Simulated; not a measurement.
# NdCdC: the cost of one run

Program: an electronic-structure code. Level of theory: DFT PBE, scalar-relativistic, plane waves, PAW; 4f electrons in the core of a trivalent norm-conserving potential. These are calculated values, not measurements.

1 further run of the same task is left out (it didn't finish).

**1. The structure to begin with**

It takes space group P4/nmm (No. 129, tetragonal). The conventional cell has a = 4.477 Å, b = 4.477 Å, c = 7.241 Å, α = 90.00°, β = 90.00°, γ = 90.00°. Nd (site symmetry 4mm) is surrounded by 5 C at 3.02 to 3.35 Å and 4 Cd at 3.47 Å. Cd (site symmetry -4m2) has 4 C at 2.73 Å in its first shell of neighbours. C (site symmetry 4mm) is surrounded by 4 Cd at 2.73 Å and 5 Nd at 3.02 to 3.35 Å.

As a file:

```cif
data_structure
_symmetry_space_group_name_H-M 'P4/nmm:1'
_symmetry_Int_Tables_number 129
_cell_length_a 4.4771
_cell_length_b 4.4771
_cell_length_c 7.2413
_cell_angle_alpha 90.000
_cell_angle_beta 90.000
_cell_angle_gamma 90.000
_cell_volume 145.15
loop_
_atom_site_label
_atom_site_type_symbol
_atom_site_symmetry_multiplicity
_atom_site_Wyckoff_symbol
_atom_site_fract_x
_atom_site_fract_y
_atom_site_fract_z
_atom_site_occupancy
Nd1 Nd 2 c 0.50000 0.00000 0.36627 1
Cd1 Cd 2 a 0.50000 0.50000 0.00000 1
C1 C 2 c 0.50000 0.00000 0.78349 1
```

A structure generator made this guess: species swapped into a database cell of NaMgAs (P4/nmm, No. 129), with Nd on the Na sites, Cd on the Mg sites and C on the As sites. Its size is a rough estimate.

**2. Probe: one point on a coarse mesh**

The input, input.yaml:

```yaml
crystal:
  lattice:
    - [4.4771025, 0.0, 0.0]
    - [0.0, 4.4771025, 0.0]
    - [0.0, 0.0, 7.24132573]
  atoms:
    - { symbol: Nd, position: [0.5, 0.0, 0.36627454] }
    - { symbol: Nd, position: [0.0, 0.5, 0.63372546] }
    - { symbol: Cd, position: [0.5, 0.5, 0.0] }
    - { symbol: Cd, position: [0.0, 0.0, 0.0] }
    - { symbol: C, position: [0.5, 0.0, 0.78348845] }
    - { symbol: C, position: [0.0, 0.5, 0.21651155] }
basis:
  ecutwfc: 660
kpoints:
  mp_grid: { grid: [4, 4, 4] }
hamiltonian:
  xc: pbe
  pseudopotentials:
    kind: paw
    paw: { Nd: "pseudopotentials/pbe/nc/lanthanide_3plus/Nd.nc.paw" }
scf:
  occupations: { method: gaussian, width: 0.1 }
  lower_state_search: "off"
output:
  forces: true
  stress: true
  eigenvalues: true
```

On the command line:

```console
$ dft run input.yaml --threads 1 --pin off --max-ram 2560MiB --backend cpu --events-out ev --progress --plain --runs-dir out
```

**Question.** How long does this run take on 1 thread of Intel Xeon at 2.70GHz, shared host, and how much memory does it need?

About 13 s, with a peak of 0.53 GiB.
